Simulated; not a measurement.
# LuTi6: one candidate of a structure search, part 3 of 3

The task: take a trial cell of LuTi6 to zero force and stress.

DFT PBE, scalar-relativistic, plane waves, PAW.

## 4. Relaxation on the finer mesh

The end of the coarse run is made exact in the group found at a tolerance of 0.06 Å and reduced to its primitive cell.

Contents of input.yaml:

```yaml
crystal:
  lattice:
    - [5.7104203275, 0.0, 0.0]
    - [0.0, 5.7104203275, 0.0]
    - [0.0, 0.0, 5.7104203275]
  atoms:
    - { symbol: Lu, position: [0.0, 0.0, 0.0] }
    - { symbol: Ti, position: [0.1721493586, 0.5, 0.5] }
    - { symbol: Ti, position: [0.5, 0.1721493586, 0.5] }
    - { symbol: Ti, position: [0.8278506414, 0.5, 0.5] }
    - { symbol: Ti, position: [0.5, 0.8278506414, 0.5] }
    - { symbol: Ti, position: [0.5, 0.5, 0.1721493586] }
    - { symbol: Ti, position: [0.5, 0.5, 0.8278506414] }
basis:
  ecutwfc: 420
kpoints:
  mp_grid: { grid: [8, 8, 8] }
hamiltonian:
  xc: pbe
scf:
  occupations: { method: gaussian, width: 0.1 }
output:
  forces: true
  stress: true
  eigenvalues: true
relax:
  adjacent_minimum: "off"
  f_tol: 0.01
  max_steps: 80
  cell: { stress_tol: 0.05 }
```

Command:

```
> dft run input.yaml --threads 1 --pin off --max-ram 2048MiB --backend cpu --events-out ev --progress --plain --runs-dir out
```

The program printed:

```text
Warning: RAYON_NUM_THREADS=1 ignored (pool sized by the plan → 1); use --threads N
Engine: dft, aarch64-unknown-linux-gnu
Pseudopotentials: kind: paw
Pseudopotential: Lu, paw, valence charge 25, recommended cutoff 420 eV (normal), Lu.paw
Pseudopotential: Ti, paw, valence charge 12, recommended cutoff 420 eV (normal), Ti.paw
Functional definition: PBE
  parameter kappa = 0.804
  parameter beta = 0.06672455060314922
  exchange = pbe_x(kappa = kappa, mu = beta*pi^2/3)
  correlation = pbe_c(beta = beta)
Crystal: 7 atoms, lattice volume = 186.211 Å³
Basis set: ecut = 420 eV, 3743 PW (Γ), exchange–correlation on 80×80×80 points (8 copies of the dense FFT grid, shifted against one another)
Bands: 59, of which v1, the nominal top of the filled ones, is band 49 counted from 1 (48 counted from 0)
Symmetry: 48 space group operations
Space group: Pm-3m (ITA 221), of the structure as read, at distance tolerance 5.7e-5 Å
k-points: 35 of 512
Non-local potential: Lu, projectors of the file, l = 0: 3, l = 1: 2, l = 2: 2, l = 3: 3
Non-local potential: Ti, projectors of the file, l = 0: 3, l = 1: 2, l = 2: 3, l = 3: 1
PAW form: soft (Blöchl's): semilocal exchange-correlation on the pseudo side does not see the compensation charge
PAW one-centre angular grid: Lu, 590 points (default); XC on 64 Gauss nodes
PAW one-centre angular grid: Ti, 590 points (default); XC on 64 Gauss nodes
Initial density: superposition of atomic densities (neutral atoms: chi_scale 0, normalization atom), corrected by the library's trained network
Initial wavefunctions: pseudopotential atomic-orbital guess
Functional: x = pbe(κ = 0.804, μ = 0.2195149727645171), c = pbe(β = 0.06672455060314922)
SCF iter   1: F=—  HF=-29718.281403 eV  |F-HF|=—  |Δ(HF+E_count)|=         —  Δρ=2.24e-2  dr2=3.64e0  ethr=1.77e-3  ⟨swp⟩=9.3  Hψ=9144  notcnv=0
preconditioner: auto → Kerker (q_TF=auto, 2.447 Å⁻¹)  [metal: Δε(μ)=0.007 eV  Ē_g=4.203 eV  σ=0.100 eV  W_gap=0.04  n_scr=32 (ndim 8)  ℏωp=17.4 eV  f_vac=0.007  D(μ)=17.91/eV (n_scr^D=250)]
SCF iter   2: F=—  HF=-29718.015668 eV  |F-HF|=—  |Δ(HF+E_count)|=   2.66e-1  Δρ=1.20e-2  dr2=1.17e0  ethr=1.77e-3  ⟨swp⟩=3.0  Hψ=3059  notcnv=0  defer=52
SCF iter   3: F=—  HF=-29718.048835 eV  |F-HF|=—  |Δ(HF+E_count)|=   3.32e-2  Δρ=7.03e-3  dr2=1.60e-1  ethr=1.21e-3  ⟨swp⟩=2.4  Hψ=4024  notcnv=0  defer=83
SCF iter   4: F=—  HF=-29717.873621 eV  |F-HF|=—  |Δ(HF+E_count)|=   1.75e-1  Δρ=1.91e-3  dr2=1.43e-2  ethr=1.65e-4  ⟨swp⟩=3.5  Hψ=4861  notcnv=0  defer=65
SCF iter   5: F=—  HF=-29717.870973 eV  |F-HF|=—  |Δ(HF+E_count)|=   2.65e-3  Δρ=1.01e-3  dr2=2.29e-3  ethr=1.48e-5  ⟨swp⟩=3.0  Hψ=5226  notcnv=0  defer=64
SCF iter   6: F=—  HF=-29717.870508 eV  |F-HF|=—  |Δ(HF+E_count)|=   4.65e-4  Δρ=3.41e-4  dr2=3.92e-4  ethr=2.37e-6  ⟨swp⟩=2.1  Hψ=3673  notcnv=0  defer=64
SCF iter   7: F=—  HF=-29717.870675 eV  |F-HF|=—  |Δ(HF+E_count)|=   1.67e-4  Δρ=1.39e-4  dr2=8.27e-5  ethr=4.04e-7  ⟨swp⟩=2.5  Hψ=3534  notcnv=0  defer=64
SCF iter   8: F=—  HF=-29717.870564 eV  |F-HF|=—  |Δ(HF+E_count)|=   1.11e-4  Δρ=3.97e-5  dr2=5.50e-6  ethr=8.53e-8  ⟨swp⟩=3.0  Hψ=4048  notcnv=0  defer=64
SCF iter   9: F=—  HF=-29717.869472 eV  |F-HF|=—  |Δ(HF+E_count)|=   1.09e-3  Δρ=2.12e-5  dr2=1.32e-6  ethr=5.67e-9  ⟨swp⟩=2.9  Hψ=4209  notcnv=0  defer=64
SCF iter  10: F=-29717.869472 eV  HF=-29717.869472 eV  |F-HF|=2.24e-8  |Δ(HF+E_count)|=   2.61e-8  Δρ=4.79e-6  dr2=6.10e-8  ethr=1.03e-10  ⟨swp⟩=16.4  Hψ=14934  notcnv=0
SCF 1 converged in 10 iterations: F = -29717.869472 eV  dr2 = 6.10e-8
relax step   1: F+E_penalty+E_count = -29717.86947203 eV  Δ(F+E_penalty+E_count) = +0.000e0 eV  max|allowed force component| = 6.470e-2 eV/Å  Δτ_max = 0.0000 Å  P = +0.219 GPa  Ω = 186.211 Å³  (10 SCF iters, dr2 threshold 1.00e-7 eV, accepted)
Crystal: 7 atoms, lattice volume = 186.704 Å³
Initial density: handed on by an earlier stage of this run
Initial wavefunctions: those handed on with the density
iter 1 solved again at ethr=2.60e-6 eV; its pass at ethr=3.10e-3 eV (dr2=2.52e-3 eV) is discarded
SCF iter   1: F=—  HF=-29717.871538 eV  |F-HF|=—  |Δ(HF+E_count)|=         —  Δρ=7.16e-4  dr2=2.38e-3  ethr=2.60e-6  ⟨swp⟩=2.0  Hψ=8395  notcnv=0
preconditioner: auto → Kerker (q_TF=auto, 2.446 Å⁻¹)  [metal: Δε(μ)=0.002 eV  Ē_g=3.949 eV  σ=0.100 eV  W_gap=0.01  n_scr=32 (ndim 8)  ℏωp=17.4 eV  f_vac=0.000  D(μ)=17.53/eV (n_scr^D=250)]
SCF iter   2: F=—  HF=-29717.871317 eV  |F-HF|=—  |Δ(HF+E_count)|=   2.21e-4  Δρ=3.55e-4  dr2=7.20e-4  ethr=2.46e-6  ⟨swp⟩=1.0  Hψ=2066  notcnv=0
SCF iter   3: F=—  HF=-29717.871216 eV  |F-HF|=—  |Δ(HF+E_count)|=   1.02e-4  Δρ=4.98e-5  dr2=1.17e-5  ethr=7.42e-7  ⟨swp⟩=2.0  Hψ=2631  notcnv=0
SCF iter   4: F=—  HF=-29717.870136 eV  |F-HF|=—  |Δ(HF+E_count)|=   1.08e-3  Δρ=6.38e-5  dr2=7.69e-6  ethr=1.21e-8  ⟨swp⟩=3.0  Hψ=5236  notcnv=0
SCF iter   5: F=—  HF=-29717.870126 eV  |F-HF|=—  |Δ(HF+E_count)|=   9.28e-6  Δρ=2.18e-5  dr2=1.86e-6  ethr=7.93e-9  ⟨swp⟩=3.0  Hψ=3766  notcnv=0
SCF iter   6: F=-29717.870126 eV  HF=-29717.870126 eV  |F-HF|=7.31e-8  |Δ(HF+E_count)|=   2.32e-7  Δρ=7.94e-6  dr2=2.13e-7  ethr=2.70e-10  ⟨swp⟩=8.1  Hψ=13712  notcnv=0
SCF 2 converged in 6 iterations: F = -29717.870126 eV  dr2 = 2.13e-7
relax step   2: F+E_penalty+E_count = -29717.87012606 eV  Δ(F+E_penalty+E_count) = -6.540e-4 eV  max|allowed force component| = 5.301e-2 eV/Å  Δτ_max = 0.0007 Å  P = +0.099 GPa  Ω = 186.704 Å³  energy of the carried Pulay correction = -8.833e-5 eV  (6 SCF iters, dr2 threshold 2.62e-7 eV, accepted)
Crystal: 7 atoms, lattice volume = 187.086 Å³
iter 1 solved again at ethr=1.01e-5 eV; its pass at ethr=3.10e-3 eV (dr2=9.84e-3 eV) is discarded
SCF iter   1: F=—  HF=-29717.873722 eV  |F-HF|=—  |Δ(HF+E_count)|=         —  Δρ=1.86e-3  dr2=9.97e-3  ethr=1.01e-5  ⟨swp⟩=1.8  Hψ=8341  notcnv=0
preconditioner: auto → Kerker (q_TF=auto, 2.445 Å⁻¹)  [metal: Δε(μ)=0.006 eV  Ē_g=3.944 eV  σ=0.100 eV  W_gap=0.03  n_scr=32 (ndim 8)  ℏωp=17.4 eV  f_vac=0.000  D(μ)=18.32/eV (n_scr^D=250)]
SCF iter   2: F=—  HF=-29717.872235 eV  |F-HF|=—  |Δ(HF+E_count)|=   1.49e-3  Δρ=9.11e-4  dr2=2.72e-3  ethr=1.01e-5  ⟨swp⟩=1.5  Hψ=2092  notcnv=0
SCF iter   3: F=—  HF=-29717.871842 eV  |F-HF|=—  |Δ(HF+E_count)|=   3.93e-4  Δρ=1.84e-4  dr2=4.75e-5  ethr=2.80e-6  ⟨swp⟩=2.0  Hψ=2782  notcnv=0
SCF iter   4: F=—  HF=-29717.871751 eV  |F-HF|=—  |Δ(HF+E_count)|=   9.17e-5  Δρ=8.33e-5  dr2=1.36e-5  ethr=4.90e-8  ⟨swp⟩=3.0  Hψ=4848  notcnv=0
SCF iter   5: F=—  HF=-29717.870677 eV  |F-HF|=—  |Δ(HF+E_count)|=   1.07e-3  Δρ=3.27e-5  dr2=3.86e-6  ethr=1.40e-8  ⟨swp⟩=2.1  Hψ=3740  notcnv=0
SCF iter   6: F=—  HF=-29717.870677 eV  |F-HF|=—  |Δ(HF+E_count)|=   5.59e-8  Δρ=1.16e-5  dr2=5.42e-7  ethr=3.98e-9  ⟨swp⟩=2.0  Hψ=3392  notcnv=0
SCF iter   7: F=-29717.870677 eV  HF=-29717.870677 eV  |F-HF|=1.00e-8  |Δ(HF+E_count)|=   8.27e-9  Δρ=3.92e-6  dr2=4.88e-8  ethr=1.81e-10  ⟨swp⟩=10.1  Hψ=12159  notcnv=0
SCF 3 converged in 7 iterations: F = -29717.870677 eV  dr2 = 4.88e-8
relax step   3: F+E_penalty+E_count = -29717.87067651 eV  Δ(F+E_penalty+E_count) = -5.504e-4 eV  max|allowed force component| = 8.295e-3 eV/Å  Δτ_max = 0.0036 Å  P = +0.028 GPa  Ω = 187.086 Å³  energy of the carried Pulay correction = -1.566e-4 eV  (7 SCF iters, dr2 threshold 1.76e-7 eV, accepted)
Initial wavefunctions: pseudopotential atomic-orbital guess (no wavefunctions were taken with the density)
iter 1 solved again at ethr=7.48e-7 eV; its pass at ethr=3.10e-3 eV (dr2=7.26e-4 eV) is discarded
SCF iter   1: F=—  HF=-29717.871858 eV  |F-HF|=—  |Δ(HF+E_count)|=         —  Δρ=5.16e-5  dr2=2.83e-7  ethr=7.48e-7  ⟨swp⟩=4.1  Hψ=16214  notcnv=0
eigensolver tolerance schedule: the retry pair's looser diagonalisation over-reported the residual by 2561.72 of it (diagonalisation noise at 1.62 of the residual, at the tolerance the schedule requests for it); recorded, not acted on — ethr = c·dr2/N_el stays at c = 1.0e-1
preconditioner: auto → Kerker (q_TF=auto, 2.445 Å⁻¹)  [metal: Δε(μ)=0.001 eV  Ē_g=3.938 eV  σ=0.100 eV  W_gap=0.01  n_scr=32 (ndim 8)  ℏωp=17.4 eV  f_vac=0.000  D(μ)=17.99/eV (n_scr^D=250)]
SCF iter   2: F=—  HF=-29717.870815 eV  |F-HF|=—  |Δ(HF+E_count)|=   1.04e-3  Δρ=2.56e-5  dr2=7.47e-8  ethr=2.92e-10  ⟨swp⟩=4.1  Hψ=6753  notcnv=0
SCF iter   3: F=—  HF=-29717.870823 eV  |F-HF|=—  |Δ(HF+E_count)|=   7.87e-6  Δρ=1.32e-5  dr2=2.99e-8  ethr=7.70e-11  ⟨swp⟩=2.0  Hψ=2732  notcnv=0
SCF iter   4: F=—  HF=-29717.870826 eV  |F-HF|=—  |Δ(HF+E_count)|=   2.81e-6  Δρ=1.99e-6  dr2=8.89e-9  ethr=3.08e-11  ⟨swp⟩=2.9  Hψ=3904  notcnv=0
SCF iter   5: F=—  HF=-29717.870826 eV  |F-HF|=—  |Δ(HF+E_count)|=   4.24e-8  Δρ=1.70e-6  dr2=3.44e-9  ethr=9.17e-12  ⟨swp⟩=3.0  Hψ=4381  notcnv=0
SCF iter   6: F=—  HF=-29717.870826 eV  |F-HF|=—  |Δ(HF+E_count)|=   3.52e-8  Δρ=4.16e-7  dr2=2.80e-10  ethr=3.55e-12  ⟨swp⟩=2.0  Hψ=2931  notcnv=0
SCF iter   7: F=-29717.870826 eV  HF=-29717.870826 eV  |F-HF|=6.55e-11  |Δ(HF+E_count)|=  5.82e-10  Δρ=1.83e-7  dr2=2.66e-11  ethr=1.00e-12  ⟨swp⟩=7.1  Hψ=11336  notcnv=0
SCF 4 converged in 7 iterations: F = -29717.870826 eV  dr2 = 2.66e-11
relax step   4: F+E_penalty+E_count = -29717.87082591 eV  Δ(F+E_penalty+E_count) = -1.494e-4 eV  max|allowed force component| = 8.315e-3 eV/Å  Δτ_max = 0.0000 Å  P = +0.027 GPa  Ω = 187.086 Å³  stress off target by 2.73e-2 GPa  SCF on the basis re-selected at this cell (its energy is not comparable with the rows above)  (7 SCF iters)
basis re-selected at this cell: Δ(F+E_penalty+E_count) = -1.494e-4 eV, ΔP = -0.001 GPa vs the last step (what re-selecting the basis moved, of the pressure what is left beyond the Pulay correction that the steps carried, after the strain that the cell walked since its last selection, with what the two solves' SCF thresholds leave and, on support functions, any second-order correction that the steps lacked; it is no measure of the basis error at this ecutwfc). This SCF's stress stands 2.73e-2 GPa from its target on what of the cell is left free (relax.cell.stress_tol is 5.00e-2 GPa) and its largest allowed force component is 8.31e-3 eV/Å (relax.f_tol is 1.00e-2 eV/Å): within both
SCF converged after 7 iterations
Free energy (F): -29717.870826 eV
Harris-Foulkes:  -29717.870826 eV  (|F-HF|=6.55e-11)
Internal energy: -29717.780882 eV  (E = F + TS)
E sigma→0 (E₀):  -29717.825854 eV
Entropy (-TS):   -0.089944 eV (-12.849 meV/atom)
Fermi energy:    8.417675 eV
--- Per-component energies (eV) ---
  E_band       = -1440.052457
  E_kinetic    = 2067.962428
  E_local      = -15416.025222  (includes V_loc(G=0)·N_el)
  E_nonlocal   = 649.768303
  E_hartree    = 6467.237049
  E_xc         = -795.616291
  E_vxc        = -980.230401  (∫ρ·V_xc dr)
  E_paw        = -13675.240410  (= ΣΔE_a)
  E_vpaw       = -696.002645  (= ΣTr[D̂ρ^β])
  E_aug_tail   = 0.000800  (compensation charges beyond the density's cutoff)
  E_ewald      = -9015.867538
  E_smearing   = -0.089944  (= −TS)
  E_closure    = -0.000000  (closes the sum)
  Σ components = -29717.870826   (vs F -29717.870826, Δ=0.00e0)
--- Forces (eV/Å), atoms counted from 1 ---
  atom   1  Lu    -0.00000000    -0.00000000    -0.00000000
  atom   2  Ti    -0.00831497    -0.00000000     0.00000000
  atom   3  Ti    -0.00000000    -0.00831497     0.00000000
  atom   4  Ti     0.00831497     0.00000000    -0.00000000
  atom   5  Ti     0.00000000     0.00831497    -0.00000000
  atom   6  Ti     0.00000000    -0.00000000    -0.00831497
  atom   7  Ti    -0.00000000     0.00000000     0.00831497
  max |Σ_I F_I| component: 3.82e-17 eV/Å
--- Stress (GPa, compression-positive) ---
        0.027324       0.000000      -0.000000
        0.000000       0.027324      -0.000000
       -0.000000      -0.000000       0.027324
  P = ⅓ Tr σ = 0.0273 GPa (0.273 kbar)
--- Band table (eV; the first three rows and the last of 35) ---
  k-point 0: bands = ["-49.3063", "-48.3590", "-48.1994", "-48.1994", "-47.3642", "-47.3642", "-47.3642", "-26.2009", "-25.5542", "-25.5542", "-24.4790", "-24.4790", "-24.4790", "-24.3510", "-24.3510", "-24.3510", "-24.0961", "-24.0961", "-24.0961", "-23.6372", "-23.6372", "-23.6372", "-22.5599", "-22.5599", "-22.5599", "-19.8509", "-19.8509", "-19.8509", "2.0226", "2.0226", "2.0226", "2.0265", "2.0265", "2.0265", "2.0324", "3.9280", "5.0913", "6.8428", "6.8428", "6.8428", "7.1195", "7.1195", "7.9780", "7.9780", "7.9780", "8.1098", "8.1098", "8.1098", "8.6087", "8.6087", "8.6087", "8.6605", "9.5248", "9.5248", "10.1921", "10.1921", "10.1921", "10.2844", "10.3759"]
  k-point 1: bands = ["-49.3063", "-48.3542", "-48.2051", "-48.1994", "-47.3642", "-47.3642", "-47.3633", "-26.1830", "-25.5827", "-25.5542", "-24.4789", "-24.4789", "-24.4666", "-24.3653", "-24.3653", "-24.3511", "-24.0961", "-24.0697", "-24.0697", "-23.6508", "-23.6508", "-23.6372", "-22.5624", "-22.5586", "-22.5586", "-19.8509", "-19.8509", "-19.8509", "2.0226", "2.0227", "2.0227", "2.0265", "2.0265", "2.0265", "2.0324", "4.0109", "5.1500", "6.7909", "6.8713", "6.8713", "7.0597", "7.1894", "7.8768", "7.8768", "7.9369", "8.0943", "8.1636", "8.1636", "8.3281", "8.5988", "8.5988", "8.7013", "9.4600", "9.5079", "9.9462", "10.1067", "10.1067", "10.3937", "10.4202"]
  k-point 2: bands = ["-49.3063", "-48.3410", "-48.2205", "-48.1994", "-47.3642", "-47.3642", "-47.3611", "-26.1324", "-25.6574", "-25.5542", "-24.4787", "-24.4787", "-24.4380", "-24.3931", "-24.3931", "-24.3511", "-24.0961", "-24.0070", "-24.0070", "-23.6891", "-23.6891", "-23.6372", "-22.5685", "-22.5553", "-22.5553", "-19.8510", "-19.8509", "-19.8509", "2.0223", "2.0228", "2.0228", "2.0264", "2.0266", "2.0266", "2.0324", "4.2519", "5.3034", "6.5852", "6.8252", "6.9555", "6.9555", "7.3922", "7.6886", "7.6886", "7.8535", "8.0559", "8.0625", "8.2300", "8.2300", "8.5698", "8.5698", "8.7829", "9.2506", "9.3064", "9.6411", "10.0471", "10.0471", "10.4156", "10.5396"]
  k-point 34: bands = ["-49.3063", "-48.2520", "-48.2520", "-48.2520", "-47.4892", "-47.3026", "-47.3026", "-25.7947", "-25.7947", "-25.7947", "-24.6134", "-24.6134", "-24.6134", "-24.1811", "-24.1811", "-24.1811", "-23.8830", "-23.8830", "-23.8830", "-23.8173", "-23.8173", "-23.8173", "-23.1230", "-22.3504", "-22.3504", "-19.8511", "-19.8511", "-19.8511", "2.0225", "2.0225", "2.0225", "2.0270", "2.0270", "2.0270", "2.0320", "6.2484", "6.5850", "6.5850", "6.5850", "6.7918", "6.8480", "6.8480", "6.8480", "8.1100", "8.1100", "8.1100", "8.2210", "8.2210", "8.2210", "8.7591", "8.8427", "8.8427", "8.8427", "8.9429", "8.9429", "8.9429", "9.5095", "9.5095", "9.9096"]
--- Relaxed structure (3 steps of the walk, 3 accepted, 1 SCFs on fresh bases) ---
  F+E_penalty+E_count = -29717.87082591 eV   max|allowed force component| = 8.315e-3 eV/Å   (the final SCF, on the basis selected at the relaxed cell)
  cell:  # Å, volume = 187.0863 Å³
    - [5.71935878393071, 2.808647835564719e-34, 1.6851887013388314e-34]
    - [1.5246945393065619e-34, 5.71935878393071, 0.0]
    - [1.5246945393065619e-34, 0.0, 5.71935878393071]
  atoms:
    - { symbol: Lu, position: [4.068510260835608e-20, 5.424680347780842e-21, -1.3561700869452e-20] }
    - { symbol: Ti, position: [0.1729043301392018, 0.5, 0.5] }
    - { symbol: Ti, position: [0.5, 0.1729043301392018, 0.5] }
    - { symbol: Ti, position: [0.8270956698607982, 0.5, 0.5] }
    - { symbol: Ti, position: [0.5, 0.8270956698607982, 0.5] }
    - { symbol: Ti, position: [0.5, 0.5, 0.1729043301392018] }
    - { symbol: Ti, position: [0.5, 0.5, 0.8270956698607982] }
```

Run time: 2.1 min. Hardware: 1 thread of Arm Neoverse V2, shared host; peak memory 0.6 GiB.

Relaxation path:

| step | E - E(step 1) (eV/cell) | largest force component (eV/Å) | pressure (GPa) | volume (Å³) |
| --- | --- | --- | --- | --- |
| 1 | 0.0000 | 0.0647 | 0.22 | 186.21 |
| 2 | -0.0007 | 0.0530 | 0.10 | 186.70 |
| 3 | -0.0012 | 0.0083 | 0.03 | 187.09 |
| 4 | -0.0014 | 0.0083 | 0.03 | 187.09 |

Step 1 is the start. Step 4 repeats the geometry before it on a plane-wave basis chosen anew for that cell, so its energy need not be comparable with the rows above.

|  | before | after | change |
| --- | --- | --- | --- |
| a (Å) | 5.710 | 5.719 | +0.2 % |
| b (Å) | 5.710 | 5.719 | +0.2 % |
| c (Å) | 5.710 | 5.719 | +0.2 % |
| volume (Å³/atom) | 26.60 | 26.73 | +0.5 % |
| shortest distance (Å) | 1.966 | 1.978 | +0.6 % |
| space group (0.01 Å) | Pm-3m | Pm-3m | same |

Forces and stress were held to the start's 48 operations: a distortion of lower symmetry was not tested.

## 5. Variant: ecutrho_ratio 9, mixing.algorithm msr1, mixing.beta 0.5, scf.algorithm direct_min

Contents of input.yaml:

```yaml
crystal:
  lattice:
    - [5.7193587839, 0.0, 0.0]
    - [0.0, 5.7193587839, 0.0]
    - [0.0, 0.0, 5.7193587839]
  atoms:
    - { symbol: Lu, position: [0.0, 0.0, 0.0] }
    - { symbol: Ti, position: [0.1729043301, 0.5, 0.5] }
    - { symbol: Ti, position: [0.5, 0.1729043301, 0.5] }
    - { symbol: Ti, position: [0.8270956699, 0.5, 0.5] }
    - { symbol: Ti, position: [0.5, 0.8270956699, 0.5] }
    - { symbol: Ti, position: [0.5, 0.5, 0.1729043301] }
    - { symbol: Ti, position: [0.5, 0.5, 0.8270956699] }
basis:
  ecutwfc: 420
  ecutrho_ratio: 9
kpoints:
  mp_grid: { grid: [8, 8, 8] }
hamiltonian:
  xc: pbe
scf:
  occupations: { method: gaussian, width: 0.1 }
  mixing: { algorithm: msr1, beta: 0.5 }
  algorithm: direct_min
output:
  forces: true
  eigenvalues: true
  stress: true
```

Command:

```
> dft run input.yaml --threads 1 --pin off --max-ram 2048MiB --backend cpu --events-out ev --progress --plain --runs-dir out
```

The program printed, cut to the lines that bear on the results:

```text
Warning: RAYON_NUM_THREADS=1 ignored (pool sized by the plan → 1); use --threads N
[...]
[... 4 set-up lines as earlier in the session ...]
[...]
Crystal: 7 atoms, lattice volume = 187.086 Å³
[...]
  atom   4  Ti     0.00833834     0.00000000     0.00000000
  atom   5  Ti    -0.00000000     0.00833834     0.00000000
  atom   6  Ti     0.00000000    -0.00000000    -0.00833834
  atom   7  Ti     0.00000000     0.00000000     0.00833834
[...]
--- Stress (GPa, compression-positive) ---
        0.027304       0.000000       0.000000
        0.000000       0.027304       0.000000
       -0.000000       0.000000       0.027304
  P = ⅓ Tr σ = 0.0273 GPa (0.273 kbar)
--- Band table (eV; the first three rows and the last of 35) ---
[...]
```

Wall time 2.6 min (1 thread of Arm Neoverse V2, shared host); peak memory 1.2 GiB.

```
    run     ending  energy change  pressure (GPa)  gap (eV)  force (eV/Å)  cycles     time
 step 4  converged              0             0.0      0.00          0.01       -  2.1 min
variant  converged   0.0 meV/atom             0.0      0.00          0.01       8  2.6 min
```

Changing the numerical grids, mixing and solver leaves the energy as it was (0.0 meV/atom).

## 6. Results

This closing draws on all 3 parts. Changes of volume or cell count from the first structure of part 1.

```
                              quantity                                                                      value
symmetry at the end (tolerance 0.05 Å)                                                space group Pm-3m (No. 221)
                     conventional cell  a = 5.719 Å, b = 5.719 Å, c = 5.719 Å, α = 90.00°, β = 90.00°, γ = 90.00°
                                volume                                                              26.73 Å³/atom
              energy over the elements                                                              +1.80 eV/atom
                       gap on the mesh                                                               none (metal)
```

In words: The space group Pm-3m (No. 221) is kept, and the volume per atom grows by 84.5 % from the first guess. The formation energy is positive, so the separate elements lie lower. No finished test with a distortion of lower symmetry is shown, so the end may be a saddle point. The runs treat Lu without spin-orbit coupling.
